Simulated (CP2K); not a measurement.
**C2H4Cl2Si (SMILES [SiH3]/C(Cl)=C/Cl) at MNDOD**

Aim: the energy difference between two shapes of C2H4Cl2Si at MNDOD, from 2 runs. 

Program for the calculation: CP2K 2026.2.

3 further runs of the same task are left out: 1 that didn't finish, 2 set aside as unsound or not needed.

## 1. The structure to begin with

C2H4Cl2Si has 9 atoms, charge 0, and is taken as a singlet. SMILES: `[SiH3]/C(Cl)=C/Cl`. The shape is that of a GFN2-xTB optimisation.

Bond lengths: Si1–C2 1.895 Å, C2–Cl3 1.729 Å, C2–C4 1.325 Å, C4–Cl5 1.719 Å, Si1–H6 1.462 Å, Si1–H7 1.461 Å, Si1–H8 1.461 Å, C4–H9 1.078 Å. Some angles: Si1–C2–Cl3 113.9°, Si1–C2–C4 125.7°, Cl3–C2–C4 120.4°, C2–C4–Cl5 124.9°, C2–Si1–H6 107.6°, C2–Si1–H7 107.4°, C2–Si1–H8 107.4°, C2–C4–H9 121.1°, Cl5–C4–H9 114.0°, H6–Si1–H7 111.6°.

## 2. Energy and forces at MNDOD

calc.inp

```
&GLOBAL
  PROJECT_NAME calc
  RUN_TYPE ENERGY_FORCE
  PRINT_LEVEL MEDIUM
&END GLOBAL
&FORCE_EVAL
  METHOD QUICKSTEP
  &DFT
    # Quickstep
    &QS
      METHOD MNDOD
      EPS_DEFAULT 1.0E-10
      &SE
        &COULOMB
          CUTOFF [angstrom] 50
          RC_RANGE [angstrom] 0
        &END COULOMB
        &EXCHANGE
          CUTOFF [angstrom] 50
          RC_RANGE [angstrom] 0
        &END EXCHANGE
      &END SE
    &END QS
    &POISSON
      PERIODIC NONE
      POISSON_SOLVER ANALYTIC
    &END POISSON
    &SCF
      SCF_GUESS ATOMIC
      EPS_SCF 1.0E-07
      MAX_SCF 50
      &OT
        MINIMIZER CG
        PRECONDITIONER FULL_SINGLE_INVERSE
      &END OT
      &OUTER_SCF
        EPS_SCF 1.0E-07
        MAX_SCF 10
      &END OUTER_SCF
    &END SCF
    &PRINT
      &MOMENTS
        PERIODIC F
        REFERENCE COM
        MAX_MOMENT 1
      &END MOMENTS
      &MO_CUBES
        NLUMO 1
        NHOMO -1
        WRITE_CUBE F
      &END MO_CUBES
      &HIRSHFELD OFF
      &END HIRSHFELD
    &END PRINT
  &END DFT
  # structure
  &SUBSYS
    &CELL
      ABC 19.8 20.2 19.6
      PERIODIC NONE
    &END CELL
    &COORD
      Si     9.121380     9.144165     9.245395
      C     10.391660    10.111625    10.265105
      Cl    11.813250     9.207215    10.652585
      C     10.262780    11.365965    10.672405
      Cl    11.429680    12.224275    11.598195
      H      7.986750    10.031105     8.995425
      H      9.775150     8.742075     8.001805
      H      8.729090     7.975725    10.030435
      H      9.380940    11.939585    10.436355
    &END COORD
  &END SUBSYS
  # extra output
  &PRINT
    &FORCES ON
    &END FORCES
  &END PRINT
&END FORCE_EVAL
```

On the command line:

```bash
$ OMP_NUM_THREADS=1 cp2k.psmp -i calc.inp -o calc.out
```

The log of the run:

```text
CP2K| version string:                                       CP2K version 2026.2
[...]
 GLOBAL| Method name                                                        CP2K
[...]
 GLOBAL| Run type                                                   ENERGY_FORCE
[...]
                             - Atoms:                                          9
[...]
                             - Spherical basis functions:                     39
[...]
 Number of electrons:                                                         30
[...]
     1 OT CG       0.80E-01    0.0     0.20406055       -29.1305679879 -2.91E+01
[...]
    10 OT CG       0.22E+00    0.0     0.00000007       -34.1019385751 -1.49E-12
  *** SCF run converged in    10 steps ***
  Core-core repulsion energy [eV]:                           1942.40986341676535
  Core Hamiltonian energy [eV]:                             -1471.39869768834069
  Two-electron integral energy [eV]:                        -2797.94421309399650
  Electronic energy [eV]:                                   -2870.37080423533871
  Total energy [eV]:                                         -927.96094081857359
  Atomic reference energy [eV]:                               928.10805596367186
  Heat of formation [kcal/mol]:                                 3.39255610912691
[...]
 SE_DIPOLE| Moment [Debye]          1.46203465      -0.50752162       0.55924560
 SE_DIPOLE| Derivative [a.u.]       0.00000000       0.00000000       0.00000000
 *** WARNING in qs_scf_post_se.F:140 :: Printing of MO cube files not ***
 *** implemented for Semi-Empirical method.                           ***
 ENERGY| Total FORCE_EVAL ( QS ) energy [hartree]            -34.101938575057183
 FORCES| Atomic forces [hartree/bohr]
 FORCES|   Atom     x               y               z               |f|
 FORCES|      1 -1.60112783E-03 -3.71846394E-03 -2.25362266E-03   4.63350834E-03
 FORCES|      2 -6.96542544E-03 -4.30954051E-02 -2.00083631E-02   4.80215128E-02
 FORCES|      3  1.43120580E-02 -1.11015988E-02  3.20089692E-03   1.83936468E-02
 FORCES|      4 -3.30780603E-03  2.90080567E-02  9.43200623E-03   3.06817808E-02
 FORCES|      5  6.13703213E-03  7.97437093E-03  6.12618866E-03   1.17806597E-02
 FORCES|      6  1.41448343E-02 -1.42023514E-02  1.93476127E-03   2.01376866E-02
 FORCES|      7 -1.23046324E-02  4.58001745E-03  1.57127223E-02   2.04760880E-02
 FORCES|      8  2.58797694E-03  1.54813875E-02 -1.31242412E-02   2.04601244E-02
 FORCES|      9 -1.30029097E-02  1.50739867E-02 -1.02034835E-03   1.99334354E-02
 FORCES| Sum     8.74300632E-16  3.05311332E-16  1.66533454E-16
 FORCES| Total atomic force                                       9.40930388E-16
[...]
```

Wall time 1.3 s (1 thread of Arm Neoverse N1, shared host); peak memory 0.14 GiB.

## 3. The distorted shape, same level

run.inp

```
&GLOBAL
 PROJECT_NAME run
 RUN_TYPE ENERGY_FORCE
 PRINT_LEVEL MEDIUM
&END

&FORCE_EVAL
 METHOD QS
 &DFT
  &QS
   METHOD MNDOD
   EPS_DEFAULT 1.0E-10
   &SE
    &COULOMB
     CUTOFF [angstrom] 50
     RC_RANGE [angstrom] 0
    &END
    &EXCHANGE
     CUTOFF [angstrom] 50
     RC_RANGE [angstrom] 0
    &END
   &END
  &END
  &POISSON
   PERIODIC NONE
   POISSON_SOLVER ANALYTIC
  &END
  # SCF settings
  &SCF
   SCF_GUESS ATOMIC
   EPS_SCF 1.0E-07
   MAX_SCF 50
   &OT
    MINIMIZER CG
    PRECONDITIONER FULL_SINGLE_INVERSE
   &END
   &OUTER_SCF
    EPS_SCF 1.0E-07
    MAX_SCF 10
   &END
  &END
  &PRINT
   &MOMENTS
    PERIODIC F
    REFERENCE COM
    MAX_MOMENT 1
   &END
   &MO_CUBES
    NLUMO 1
    NHOMO -1
    WRITE_CUBE F
   &END
   &HIRSHFELD OFF
   &END
  &END
 &END
 # atoms, cell and kinds
 &SUBSYS
  &CELL
   ABC 19.9 20.2 19.6
   PERIODIC NONE
  &END
  &COORD
   Si     9.155125     9.278706     9.313101
   C     10.286721    10.090520    10.285326
   Cl    11.912891     9.248180    10.756738
   C     10.255817    11.443860    10.928132
   Cl    11.337025    12.216486    11.589577
   H      7.987109    10.021040     9.039703
   H      9.795926     8.769060     8.010423
   H      8.763935     7.983514    10.119612
   H      9.241168    11.926428    10.338809
  &END
 &END
 # extra output
 &PRINT
  &FORCES ON
  &END
 &END
&END
```

On the command line:

```bash
$ OMP_NUM_THREADS=1 cp2k.psmp run.inp > run.out
```

The log of the run:

```text
CP2K| version string:                                       CP2K version 2026.2
[...]
 GLOBAL| Method name                                                        CP2K
[...]
 GLOBAL| Run type                                                   ENERGY_FORCE
[...]
                             - Atoms:                                          9
[...]
                             - Spherical basis functions:                     39
[...]
 Number of electrons:                                                         30
[...]
     1 OT CG       0.80E-01    0.0     0.20682544       -29.1925143047 -2.92E+01
[...]
    11 OT CG       0.23E+00    0.0     0.00000008       -33.9773180010 -2.61E-12
  *** SCF run converged in    11 steps ***
  Core-core repulsion energy [eV]:                           1941.27616912419808
  Core Hamiltonian energy [eV]:                             -1464.52244401567850
  Two-electron integral energy [eV]:                        -2802.64713529895880
  Electronic energy [eV]:                                   -2865.84601166515768
  Total energy [eV]:                                         -924.56984254095994
  Atomic reference energy [eV]:                               928.10805596367186
  Heat of formation [kcal/mol]:                                81.59314633852674
[...]
 SE_DIPOLE| Moment [Debye]          0.23476970      -3.94863841      -0.97328067
 SE_DIPOLE| Derivative [a.u.]       0.00000000       0.00000000       0.00000000
 *** WARNING in qs_scf_post_se.F:140 :: Printing of MO cube files not ***
 *** implemented for Semi-Empirical method.                           ***
 ENERGY| Total FORCE_EVAL ( QS ) energy [hartree]            -33.977318000980922
 FORCES| Atomic forces [hartree/bohr]
 FORCES|   Atom     x               y               z               |f|
 FORCES|      1 -4.01926906E-02 -1.03720902E-01 -4.50946542E-02   1.20029187E-01
 FORCES|      2  1.19386051E-01  1.05224258E-01  1.17342492E-01   1.97723124E-01
 FORCES|      3 -5.68494343E-02  1.97658948E-02 -1.96859950E-02   6.33252491E-02
 FORCES|      4 -2.43753693E-01 -2.00890729E-01 -2.31310835E-01   3.91506896E-01
 FORCES|      5  1.74774391E-01  1.34446244E-01  1.21979081E-01   2.51993604E-01
 FORCES|      6  1.68265041E-03  1.53179005E-03 -8.71371915E-04   2.43659233E-03
 FORCES|      7 -1.90725408E-02  1.59868896E-02  3.20881976E-02   4.06078180E-02
 FORCES|      8  6.64106313E-03  3.77196673E-02 -2.72052527E-02   4.69787483E-02
 FORCES|      9  5.73842029E-02 -1.00631123E-02  5.27583376E-02   7.85980608E-02
 FORCES| Sum    -3.60822483E-16 -8.11850587E-16  4.71844785E-16
 FORCES| Total atomic force                                       1.00594818E-15
[...]
```

It took 1.2 s on 1 thread of Arm Neoverse N1, shared host; peak memory 0.14 GiB.

## 4. Results

At MNDOD:

| quantity | value |
| --- | --- |
| first shape: total energy | -34.10194 Eh |
| first shape: dipole moment | 1.65 D |
| first shape: heat of formation at this unrelaxed shape | 3.4 kcal/mol |
| first shape: largest force on an atom | 2.469 eV/Å |
| distorted shape: total energy | -33.97732 Eh |
| distorted shape: dipole moment | 4.07 D |
| distorted shape: heat of formation at this unrelaxed shape | 81.6 kcal/mol |
| distorted shape: largest force on an atom | 20.132 eV/Å |
| energy change with the atoms displaced | 3.391 eV |

With the atoms displaced the energy rises by 3.39 eV (78 kcal/mol). The first shape isn't relaxed at this level, so the change isn't measured from a minimum. The largest force (first shape) is 2.47 eV/Å: the shape isn't a stationary point for this species at this level.
